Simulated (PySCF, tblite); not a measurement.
# C₂H₆Be: changes of charge

Aim: compute the changes of charge of C₂H₆Be (`[CH3][Be][CH3]`).

Computed with tblite 0.8.0 and PySCF 2.14.0 and routines of our own; the level stands in each step. Atoms count from 0.

## 1. The starting structure

9 atoms, charge 0, multiplicity 1; geometry from: start built from the parent or by distance geometry.

## 2. Optimising the geometry with GFN2-xTB

The job: settings as JSON, then the geometry in Å.

```
{"job": {"kind": "relax", "xc": "GFN2-xTB", "basis": "xTB"}, "charge": 0, "multiplicity": 1}
Be     0.024800     0.012600    -0.004600
C     -0.013400    -0.002600     1.702200
H     -0.413500     0.870400     2.190800
H      0.982900    -0.090300     2.156600
H     -0.577100    -0.843900     2.156200
C     -0.006100     0.015500    -1.734200
H     -0.992500     0.020800    -2.176600
H      0.511500    -0.839600    -2.161400
H      0.510500     0.869200    -2.179500
```

On the command line:

```sh
> OMP_NUM_THREADS=1 python redox_run.py task.json out
```

This one command runs all jobs of the session in turn.

Standard output:

```text
step      E/eV     max force
  0    -216.45533    0.882
  1    -216.46991    0.228
  2    -216.47220    0.144
  3    -216.47424    0.137
  4    -216.47531    0.104
  5    -216.47562    0.047
  6    -216.47576    0.036
  7    -216.47589    0.038
  8    -216.47599    0.037
  9    -216.47604    0.019
 10    -216.47607    0.017
 11    -216.47608    0.012
 12    -216.47609    0.010
 13    -216.47610    0.007
```

The steps of the relaxation:

```csv
step,energy from step 0 (eV),largest force (eV/Å)
0,0.0000,0.8822
1,-0.0146,0.2277
2,-0.0169,0.1436
3,-0.0189,0.1365
4,-0.0200,0.1038
5,-0.0203,0.0472
6,-0.0204,0.0358
7,-0.0206,0.0381
8,-0.0207,0.0374
9,-0.0207,0.0190
10,-0.0207,0.0172
11,-0.0207,0.0124
12,-0.0208,0.0105
13,-0.0208,0.0068
```

Distances of close pairs at the start and the end, largest changes first:

```csv
bond,before (Å),after (Å),change (Å)
C1–H4,1.110,1.091,-0.019
Be0–C1,1.707,1.725,+0.018
C1–H2,1.077,1.090,+0.013
C5–H6,1.081,1.091,+0.009
C1–H3,1.099,1.091,-0.008
Be0–C5,1.730,1.725,-0.005
C5–H7,1.087,1.091,+0.004
C5–H8,1.093,1.090,-0.002
```

The next job starts from the end point, and lists it.

## 3. Infrared spectrum with GFN2-xTB

The job: settings as JSON, then the geometry in Å.

```
{"job": {"kind": "ir", "xc": "GFN2-xTB", "basis": "xTB"}, "charge": 0, "multiplicity": 1}
Be     0.002527     0.016583    -0.005729
C     -0.002028    -0.010206     1.719115
H     -0.426937     0.880943     2.182218
H      0.990194    -0.101462     2.162531
H     -0.569400    -0.837306     2.147536
C      0.008125     0.017672    -1.730314
H     -0.987453     0.017009    -2.175352
H      0.504572    -0.847789    -2.170650
H      0.507524     0.876533    -2.179704
```

Standard output:

```text
mode    cm-1     km/mol
  1      14.8      0.00
  2     138.4     10.43
  3     138.5     10.41
  4     454.7      0.01
  5     454.9      0.01
  6     478.9      0.01
  7     589.5    532.58
  8     589.9    531.84
  9     962.5    232.33
 10    1392.3      9.53
 11    1392.6     47.28
 12    1514.1      0.32
 13    1514.2      0.36
 14    1514.7      0.00
 15    1514.7      0.09
 16    2970.3     12.76
 17    2970.7      2.02
 18    2973.5    160.75
 19    2973.8    150.08
 20    3003.7      4.88
 21    3005.0     51.73
ZPE 182.801  H(298)-E 201.658  G(298)-E 114.778 kJ/mol  S 291.40 J/(mol K)
```

The strongest bands and the atoms that carry them (share of the mass-weighted mode):

```
cm⁻¹  km/mol                                atoms
 590   532.6           Be0 21 %, H3 18 %, H6 17 %
 590   531.8  Be0 21 %, H8 17 %, H4 16 %, H2 12 %
 962   232.3                             Be0 77 %
1393    47.3   H2 24 %, H4 24 %, H3 24 %, C1 14 %
2970    12.8            H4 35 %, H3 33 %, H6 15 %
2974   160.8   H2 24 %, H6 24 %, H3 23 %, H7 20 %
2974   150.1            H8 44 %, H6 16 %, H4 15 %
3005    51.7            H8 27 %, H6 25 %, H7 24 %
```

## 4. Optimising the geometry at PBE-D3(BJ)/def2-SVP

The job, as its differences from that of step 3:

```diff
@@ -1,2 +1,2 @@
-{"job": {"kind": "ir", "xc": "GFN2-xTB", "basis": "xTB"}, "charge": 0, "multiplicity": 1}
+{"job": {"xc": "PBE", "basis": "def2-SVP", "d3": "d3bj", "grid": 1, "kind": "geom"}, "charge": 0, "multiplicity": 1}
 Be     0.002527     0.016583    -0.005729
```

Standard output:

```text
step   0  E = -94.34086791  max force = 0.021690
step   1  E = -94.34195349  max force = 0.006514
step   2  E = -94.34322720  max force = 0.005652
step   3  E = -94.34449824  max force = 0.003651
step   4  E = -94.34456059  max force = 0.001666
step   5  E = -94.34458105  max force = 0.000208
step   6  E = -94.34458147  max force = 0.000144
optimisation converged
```

Wall time 8.4 s (1 thread of Intel Xeon Platinum 8488C, shared host).

Relaxation path:

```csv
step,energy from step 0 (eV),largest force component (eV/Å)
0,0.0000,1.1153
1,-0.0295,0.3350
2,-0.0642,0.2906
3,-0.0988,0.1877
4,-0.1005,0.0857
5,-0.1010,0.0107
6,-0.1011,0.0074
```

Distances of close pairs at the start and the end, largest changes first:

| bond | before (Å) | after (Å) | change (Å) |
| --- | --- | --- | --- |
| Be0–C1 | 1.725 | 1.682 | -0.043 |
| Be0–C5 | 1.725 | 1.682 | -0.043 |
| C5–H8 | 1.090 | 1.113 | +0.023 |
| C1–H2 | 1.090 | 1.113 | +0.023 |
| C5–H6 | 1.091 | 1.113 | +0.023 |
| C5–H7 | 1.091 | 1.113 | +0.023 |
| C1–H3 | 1.091 | 1.113 | +0.022 |
| C1–H4 | 1.091 | 1.113 | +0.022 |

The end geometry stands in the next job.

| at the end point | value |
| --- | --- |
| point group (found at 0.08 Å tolerance) | D3 |
| rotational constants (GHz, main isotopes) | 78.976, 5.162, 5.162 |
| dipole moment (D) | 0.00 |

## 5. Single point (C2H6Be): PBE0-D3(BJ)/ma-def2-SVP

Geometry: PBE-D3(BJ)/def2-SVP.

The job: settings as JSON, then the geometry in Å.

```
{"job": {"kind": "sp", "xc": "PBE0", "basis": "ma-def2-SVP", "d3": "d3bj", "grid": 2}, "charge": 0, "multiplicity": 1}
Be     0.002573     0.000803    -0.004953
C      0.058709     0.492278     1.602300
H     -0.370329     1.508722     1.750157
H      1.097399     0.530338     2.000471
H     -0.510008    -0.188299     2.274794
C     -0.053146    -0.489873    -1.612466
H     -1.094707    -0.606856    -1.987015
H      0.449995    -1.469286    -1.775451
H      0.445253     0.235256    -2.294235
```

Standard output:

```text
coarse grid: 6960 points
cycle   1  E = -94.3107803419  dE = -9.517e-02  |g| = 4.595e-01  |ddm| = 2.836e+00
cycle   2  E = -94.2947425947  dE =  1.604e-02  |g| = 5.119e-01  |ddm| = 8.951e-01
cycle   3  E = -94.3683882266  dE = -7.365e-02  |g| = 9.079e-03  |ddm| = 4.481e-01
cycle   4  E = -94.3684163944  dE = -2.817e-05  |g| = 1.358e-03  |ddm| = 2.109e-02
cycle   5  E = -94.3684169511  dE = -5.568e-07  |g| = 3.520e-04  |ddm| = 2.913e-03
final grid: 65680 points
cycle   6  E = -94.3745488007  dE = -1.782e-05  |g| = 6.023e-03  |ddm| = 2.032e-02
cycle   7  E = -94.3745456330  dE =  3.168e-06  |g| = 6.974e-03  |ddm| = 1.089e-02
cycle   8  E = -94.3745586788  dE = -1.305e-05  |g| = 3.546e-05  |ddm| = 5.864e-03
cycle   9  E = -94.3745586791  dE = -3.655e-10  |g| = 1.553e-05  |ddm| = 1.017e-04
converged SCF energy = -94.3745586791
```

Run time: 2.2 s. Hardware: 1 thread of Intel Xeon Platinum 8488C, shared host.

Orbitals, density, ELF and potential are computed afterwards from the orbital file.

Frontier orbitals at PBE0/ma-def2-SVP, with the share of their density that lies nearest to each atom:

```csv
orbital,energy (eV),lies on
HOMO,-8.19,"C1, C5 about 25 % each; Be0 24 %"
LUMO,-0.22,6 H atoms about 15 % each; Be0 8 %
```

ELF in a plane through or near 3 of the atoms.

Ten even steps from ' ' (0.00) to '@' (0.99):
```
                                                        
                                                        
                                                        
              ....                                      
          ::++##**--                  ..::..            
        ..##@@@@@@##::....    ......--**##++--          
        ::%%@@@@@@%%------....==--::**%%%%##==          
        ..##@@@@@@%%**####....####**##%%%%##==..        
        ..++##@@%%####@@##    ##@@##**##%%**--..        
          ::==++::==##@@==%%%%==@@%%++::++==::          
          ::==++::**%%@@==@@%%==@@##++::++==::          
          --**####++##@@##    %%@@##**%%%%##==..        
          --**%%##****####....####**%%@@@@%%**..        
          --++##**==::--==....------%%@@@@@@##..        
          ..--++==::......    ......**@@@@%%**          
              ..                    ::==++--..          
                                        ..              
                                                        
                                                        
                                                        
```
The map spans 9.4 Å across and 7.1 Å up, centred on the molecule. Atoms in the plane (x, y in Å): Be0 (0.0, 0.0), C1 (-1.7, 0.0), C5 (1.7, 0.0).

On the surface of density 0.002 e/bohr³ the electrostatic potential runs from -0.46 to 1.34 V.

## 6. Single point (C₂H₆Be+ (doublet)): PBE0-D3(BJ)/ma-def2-SVP

Geometry: PBE-D3(BJ)/def2-SVP, that of another charge or spin state.

The job, as its differences from that of step 5:

```diff
@@ -1,2 +1,2 @@
-{"job": {"kind": "sp", "xc": "PBE0", "basis": "ma-def2-SVP", "d3": "d3bj", "grid": 2}, "charge": 0, "multiplicity": 1}
+{"job": {"kind": "sp", "xc": "PBE0", "basis": "ma-def2-SVP", "d3": "d3bj", "grid": 2}, "charge": 1, "multiplicity": 2}
 Be     0.002573     0.000803    -0.004953
```

Standard output:

```text
final grid: 65680 points
cycle   1  E = -93.9888424857  dE = -3.461e-10  |g| = 7.242e-06  |ddm| = 3.566e-05
converged SCF energy = -93.9888424857
```

Run time: 4.7 s. Hardware: 1 thread of Intel Xeon Platinum 8488C, shared host.

## 7. Geometry optimisation with GFN2-xTB

This step treats C2H6Be+ (doublet).

The job: settings as JSON, then the geometry in Å.

```
{"job": {"kind": "relax", "xc": "GFN2-xTB", "basis": "xTB"}, "charge": 1, "multiplicity": 2}
Be     0.018800    -0.005300    -0.010200
C      0.048000     0.500900     1.579300
H     -0.352900     1.501100     1.753300
H      1.094900     0.545000     1.979900
H     -0.513200    -0.192100     2.286100
C     -0.064100    -0.491600    -1.621200
H     -1.094300    -0.601000    -1.998000
H      0.461400    -1.460300    -1.770400
H      0.454300     0.228400    -2.295500
```

Standard output:

```text
step      E/eV     max force
  0    -203.02112    2.177
  1    -203.11737    0.867
  2    -203.13651    0.243
  3    -203.14054    0.209
  4    -203.14439    0.070
  5    -203.14466    0.044
  6    -203.14482    0.035
  7    -203.14496    0.033
  8    -203.14506    0.025
  9    -203.14510    0.014
 10    -203.14512    0.015
 11    -203.14516    0.022
 12    -203.14522    0.033
 13    -203.14529    0.031
 14    -203.14533    0.014
 15    -203.14533    0.002
```

Along the way:

```csv
step,energy from step 0 (eV),largest force (eV/Å)
0,0.0000,2.1771
1,-0.0962,0.8673
2,-0.1154,0.2427
3,-0.1194,0.2086
4,-0.1233,0.0697
5,-0.1235,0.0443
6,-0.1237,0.0346
7,-0.1238,0.0326
8,-0.1239,0.0255
9,-0.1240,0.0144
10,-0.1240,0.0148
11,-0.1240,0.0219
12,-0.1241,0.0333
13,-0.1242,0.0306
14,-0.1242,0.0136
15,-0.1242,0.0024
```

Distances of close pairs at the start and the end, largest changes first:

```csv
bond,before (Å),after (Å),change (Å)
Be0–C1,1.668,1.728,+0.060
C1–H4,1.138,1.092,-0.046
Be0–C5,1.685,1.728,+0.043
C1–H3,1.122,1.092,-0.030
C5–H8,1.114,1.092,-0.022
C5–H7,1.112,1.092,-0.020
C5–H6,1.102,1.092,-0.010
C1–H2,1.092,1.092,+0.001
```

The end geometry stands in the next job.

## 8. Harmonic vibrations with GFN2-xTB

The job: settings as JSON, then the geometry in Å.

```
{"job": {"kind": "ir", "xc": "GFN2-xTB", "basis": "xTB"}, "charge": 1, "multiplicity": 2}
Be     0.002961    -0.000412    -0.009701
C      0.062296     0.508806     1.640817
H     -0.370916     1.507469     1.729877
H      1.101004     0.531478     1.977742
H     -0.505577    -0.191098     2.257864
C     -0.050827    -0.503224    -1.661915
H     -1.091200    -0.600506    -1.979908
H      0.453127    -1.466626    -1.766032
H      0.451994     0.239183    -2.285503
```

Standard output:

```text
mode    cm-1     km/mol
  1      14.5      0.00
  2      77.4     61.25
  3      77.5     61.30
  4     436.5    411.09
  5     436.6    411.16
  6     444.5      0.20
  7     537.0      0.03
  8     537.1      0.00
  9     845.3     10.13
 10    1034.5    419.47
 11    1238.2      0.01
 12    1318.3     49.44
 13    1318.4     49.42
 14    1332.0      0.03
 15    1332.1      0.11
 16    2943.6    152.71
 17    2958.7      0.10
 18    2958.9      0.01
 19    2963.5      5.50
 20    2963.7      6.11
 21    2964.7      0.60
ZPE 171.863  H(298)-E 191.855  G(298)-E 100.988 kJ/mol  S 304.77 J/(mol K)
```

The strongest bands and the atoms that carry them (share of the mass-weighted mode):

```csv
cm⁻¹,km/mol,atoms
77,61.2,Be0 70 %
78,61.3,Be0 70 %
436,411.1,"H4 27 %, H8 26 %, H6 13 %, H3 10 %"
437,411.2,"H7 25 %, H2 23 %, H3 17 %, H6 15 %"
1034,419.5,"H2 14 %, H3 14 %, H7 14 %, H4 14 %"
1318,49.4,"H4 26 %, H8 24 %, H2 18 %, H7 16 %"
1318,49.4,"H6 28 %, H3 26 %, H7 15 %, H2 13 %"
2944,152.7,"H4 18 %, H6 16 %, H7 16 %, H3 16 %"
```

## 9. Relaxing the molecule at PBE-D3(BJ)/def2-SVP

This step treats C2H6Be+ (doublet).

The job, as its differences from that of step 8:

```diff
@@ -1,2 +1,2 @@
-{"job": {"kind": "ir", "xc": "GFN2-xTB", "basis": "xTB"}, "charge": 1, "multiplicity": 2}
+{"job": {"xc": "PBE", "basis": "def2-SVP", "d3": "d3bj", "grid": 1, "kind": "geom"}, "charge": 1, "multiplicity": 2}
 Be     0.002961    -0.000412    -0.009701
```

Standard output:

```text
step   0  E = -93.97919831  max force = 0.017254
step   1  E = -93.98720763  max force = 0.000900
step   2  E = -93.98730837  max force = 0.000341
step   3  E = -93.98731097  max force = 0.000105
optimisation converged
```

It took 7.2 s on 1 thread of Intel Xeon Platinum 8488C, shared host.

The steps of the relaxation:

```csv
step,energy from step 0 (eV),largest force component (eV/Å)
0,0.0000,0.8872
1,-0.2179,0.0463
2,-0.2207,0.0175
3,-0.2208,0.0054
```

Distances of close pairs at the start and the end, largest changes first:

```csv
bond,before (Å),after (Å),change (Å)
Be0–C5,1.728,1.757,+0.029
Be0–C1,1.728,1.757,+0.029
C5–H8,1.092,1.111,+0.019
C5–H6,1.092,1.111,+0.019
C1–H3,1.092,1.111,+0.019
C1–H2,1.092,1.111,+0.019
C5–H7,1.092,1.111,+0.019
C1–H4,1.092,1.111,+0.019
```

The next job starts from the end point, and lists it.

```csv
at the end point,value
point group (found at 0.08 Å tolerance),D3
"rotational constants (GHz, main isotopes)","71.441, 4.947, 4.947"
⟨S²⟩,0.754
```

## 10. Single point (C2H6Be): PBE0-D3(BJ)/ma-def2-SVP

Geometry: PBE-D3(BJ)/def2-SVP, that of another charge or spin state.

The job: settings as JSON, then the geometry in Å.

```
{"job": {"kind": "sp", "xc": "PBE0", "basis": "ma-def2-SVP", "d3": "d3bj", "grid": 2}, "charge": 0, "multiplicity": 1}
Be     0.005070     0.001741    -0.010487
C      0.045188     0.544723     1.660305
H     -0.417907     1.554103     1.617444
H      1.129916     0.538047     1.902286
H     -0.557339    -0.223659     2.191159
C     -0.033862    -0.539544    -1.681896
H     -1.121397    -0.610589    -1.899770
H      0.501453    -1.513055    -1.652860
H      0.499733     0.271365    -2.223131
```

Standard output:

```text
coarse grid: 6960 points
cycle   1  E = -94.2979392187  dE = -1.367e-01  |g| = 4.379e-01  |ddm| = 2.777e+00
cycle   2  E = -94.2809701102  dE =  1.697e-02  |g| = 4.968e-01  |ddm| = 9.860e-01
cycle   3  E = -94.3508285734  dE = -6.986e-02  |g| = 1.136e-02  |ddm| = 5.015e-01
cycle   4  E = -94.3508683102  dE = -3.974e-05  |g| = 3.676e-03  |ddm| = 2.711e-02
cycle   5  E = -94.3508730242  dE = -4.714e-06  |g| = 2.643e-04  |ddm| = 7.575e-03
final grid: 65680 points
cycle   6  E = -94.3592188141  dE = -1.763e-05  |g| = 4.517e-03  |ddm| = 2.199e-02
cycle   7  E = -94.3592167189  dE =  2.095e-06  |g| = 5.352e-03  |ddm| = 8.830e-03
cycle   8  E = -94.3592244595  dE = -7.741e-06  |g| = 6.631e-05  |ddm| = 4.997e-03
cycle   9  E = -94.3592244606  dE = -1.103e-09  |g| = 3.475e-05  |ddm| = 2.365e-04
converged SCF energy = -94.3592244606
```

Wall time 0.95 s (1 thread of Intel Xeon Platinum 8488C, shared host).

## 11. Single point (C2H6Be+ (doublet)): PBE0-D3(BJ)/ma-def2-SVP

Geometry: PBE-D3(BJ)/def2-SVP.

The job, as its differences from that of step 10:

```diff
@@ -1,2 +1,2 @@
-{"job": {"kind": "sp", "xc": "PBE0", "basis": "ma-def2-SVP", "d3": "d3bj", "grid": 2}, "charge": 0, "multiplicity": 1}
+{"job": {"kind": "sp", "xc": "PBE0", "basis": "ma-def2-SVP", "d3": "d3bj", "grid": 2}, "charge": 1, "multiplicity": 2}
 Be     0.005070     0.001741    -0.010487
```

Standard output:

```text
final grid: 65680 points
cycle   1  E = -94.0050446767  dE = -2.380e-10  |g| = 5.038e-06  |ddm| = 2.993e-05
converged SCF energy = -94.0050446767
```

It took 5.8 s on 1 thread of Intel Xeon Platinum 8488C, shared host.

## 12. Single point (C2H6Be): PBE0-D3(BJ)/ma-def2-SVP in acetonitrile

Geometry: PBE-D3(BJ)/def2-SVP.

The job: settings as JSON, then the geometry in Å.

```
{"job": {"kind": "sp", "xc": "PBE0", "basis": "ma-def2-SVP", "d3": "d3bj", "grid": 2, "solvent": "acetonitrile"}, "charge": 0, "multiplicity": 1}
Be     0.002573     0.000803    -0.004953
C      0.058709     0.492278     1.602300
H     -0.370329     1.508722     1.750157
H      1.097399     0.530338     2.000471
H     -0.510008    -0.188299     2.274794
C     -0.053146    -0.489873    -1.612466
H     -1.094707    -0.606856    -1.987015
H      0.449995    -1.469286    -1.775451
H      0.445253     0.235256    -2.294235
```

Standard output:

```text
final grid: 65680 points
cycle   1  E = -94.3776681749  dE = -2.983e-04  |g| = 8.948e-03  |ddm| = 1.593e-01
cycle   2  E = -94.3776921379  dE = -2.396e-05  |g| = 4.419e-03  |ddm| = 5.383e-02
cycle   3  E = -94.3776980867  dE = -5.949e-06  |g| = 9.420e-04  |ddm| = 6.907e-03
cycle   4  E = -94.3776983249  dE = -2.382e-07  |g| = 2.696e-04  |ddm| = 1.714e-03
cycle   5  E = -94.3776983518  dE = -2.686e-08  |g| = 7.935e-06  |ddm| = 1.371e-03
cycle   6  E = -94.3776983518  dE = -4.184e-11  |g| = 9.984e-07  |ddm| = 5.952e-05
converged SCF energy = -94.3776983518
```

It took 1.2 s on 1 thread of Intel Xeon Platinum 8488C, shared host; peak memory 0.48 GiB.

## 13. Single point (C₂H₆Be+ (doublet)): PBE0-D3(BJ)/ma-def2-SVP in acetonitrile

Geometry: PBE-D3(BJ)/def2-SVP.

The job: settings as JSON, then the geometry in Å.

```
{"job": {"kind": "sp", "xc": "PBE0", "basis": "ma-def2-SVP", "d3": "d3bj", "grid": 2, "solvent": "acetonitrile"}, "charge": 1, "multiplicity": 2}
Be     0.005070     0.001741    -0.010487
C      0.045188     0.544723     1.660305
H     -0.417907     1.554103     1.617444
H      1.129916     0.538047     1.902286
H     -0.557339    -0.223659     2.191159
C     -0.033862    -0.539544    -1.681896
H     -1.121397    -0.610589    -1.899770
H      0.501453    -1.513055    -1.652860
H      0.499733     0.271365    -2.223131
```

Standard output:

```text
final grid: 65680 points
cycle   1  E = -94.1090376818  dE = -1.880e-03  |g| = 1.645e-02  |ddm| = 1.556e-01
cycle   2  E = -94.1091916361  dE = -1.540e-04  |g| = 8.200e-03  |ddm| = 8.202e-02
cycle   3  E = -94.1092335855  dE = -4.195e-05  |g| = 1.482e-03  |ddm| = 1.377e-02
cycle   4  E = -94.1092347911  dE = -1.206e-06  |g| = 3.855e-04  |ddm| = 2.057e-03
cycle   5  E = -94.1092349196  dE = -1.285e-07  |g| = 4.641e-05  |ddm| = 1.551e-03
cycle   6  E = -94.1092349201  dE = -4.402e-10  |g| = 6.327e-05  |ddm| = 1.524e-04
converged SCF energy = -94.1092349201
```

It took 1.9 s on 1 thread of Intel Xeon Platinum 8488C, shared host; peak memory 0.47 GiB.

## 14. Changes of charge: PBE0-D3(BJ)/ma-def2-SVP

This step combines the energies above: geometries from PBE-D3(BJ)/def2-SVP, zero-point and thermal terms from GFN2-xTB.

The job: settings as JSON, then the geometry in Å.

```
{"job": {"kind": "rx", "dirs": [1], "deep": 3, "geom": {"xc": "PBE", "basis": "def2-SVP", "d3": "d3bj", "grid": 1}, "level": {"xc": "PBE0", "basis": "ma-def2-SVP", "d3": "d3bj", "solvents": ["acetonitrile"]}}, "charge": 0, "multiplicity": 1}
Be     0.002573     0.000803    -0.004953
C      0.058709     0.492278     1.602300
H     -0.370329     1.508722     1.750157
H      1.097399     0.530338     2.000471
H     -0.510008    -0.188299     2.274794
C     -0.053146    -0.489873    -1.612466
H     -1.094707    -0.606856    -1.987015
H      0.449995    -1.469286    -1.775451
H      0.445253     0.235256    -2.294235
```

Output (the driver's rows laid out field by field):

```text
ionisation and electron attachment, PBE0-D3(BJ)/ma-def2-SVP // PBE-D3(BJ)/def2-SVP

row 1
  change                  oxidation
  charge                  1
  multiplicity            2
  vertical_ev             10.4959
  vertical_s2             0.759
  formula                 C2H6Be
  kept                    yes
  pieces                  1
  point_group             D3
  adiabatic_electronic_ev 10.055
  adiabatic_ev            9.9416
  free_energy_ev          9.9102
  s2                      0.762
  bonds_moved             0 5 1.682 1.757; 0 1 1.682 1.757
  spin_on                 5 C 0.555; 1 C 0.555; 0 Be -0.086
  charge_moved            5 C 0.314; 1 C 0.314
  vertical_back_ev        9.6377
  relaxation_parent_ev    0.4173
  relaxation_ion_ev       0.4409
  reorganisation_ev       0.8582
  solution                solvent acetonitrile, absolute_potential_v 7.1604, solvation_parent_kj -8.24, solvation_ion_kj -273.55
```

Run time: 33 s. Hardware: 1 thread of Intel Xeon Platinum 8488C, shared host; peak memory 0.47 GiB.

Energy taken up on oxidation, or given off on reduction (eV; adiabatic with zero-point energy):

```csv
change,product,vertical,adiabatic,free energy,reorganisation,⟨S²⟩
oxidation (multiplicity 2),C2H6Be,10.50,9.94,9.91,0.86,0.76
```

On oxidation to multiplicity 2 charge changes most on C5 (+0.31 e), C1 (+0.31 e); the spin sits on C5 (0.56), C1 (0.56), Be0 (-0.09); the bond Be0–C5 goes from 1.682 to 1.757 Å; the absolute potential is 7.16 V in acetonitrile.

## 15. What came out

| quantity | value |
| --- | --- |
| strongest single infrared mode (GFN2-xTB) | 590 cm⁻¹, 533 km/mol |
| zero-point energy (GFN2-xTB) | 43.7 kcal/mol |
| point group | D3 |
| rotational constants (main isotopes) | 78.98, 5.16, 5.16 GHz |
| surface potential, least and greatest | -0.46 V and 1.34 V |
| ionisation energy (PBE0-D3(BJ)/ma-def2-SVP) | vertical 10.50 eV, adiabatic 9.94 eV |

In words: No mode is imaginary among the 21: a minimum at this level. Unscaled tight-binding wavenumbers are off by several per cent, some by more. Its intensities can rank the bands wrongly. Over 6 steps the energy fell by 0.101 eV; of the close pairs, Be0–C1 changed most, 1.725 to 1.682 Å (PBE/def2-SVP). No frequency check was run at this level, so the end point may be a saddle. At PBE0-D3(BJ)/ma-def2-SVP, relaxation with the zero-point term after oxidation moves the energy taken up from 10.50 eV (vertical) to 9.94 eV (adiabatic, with zero-point energy).
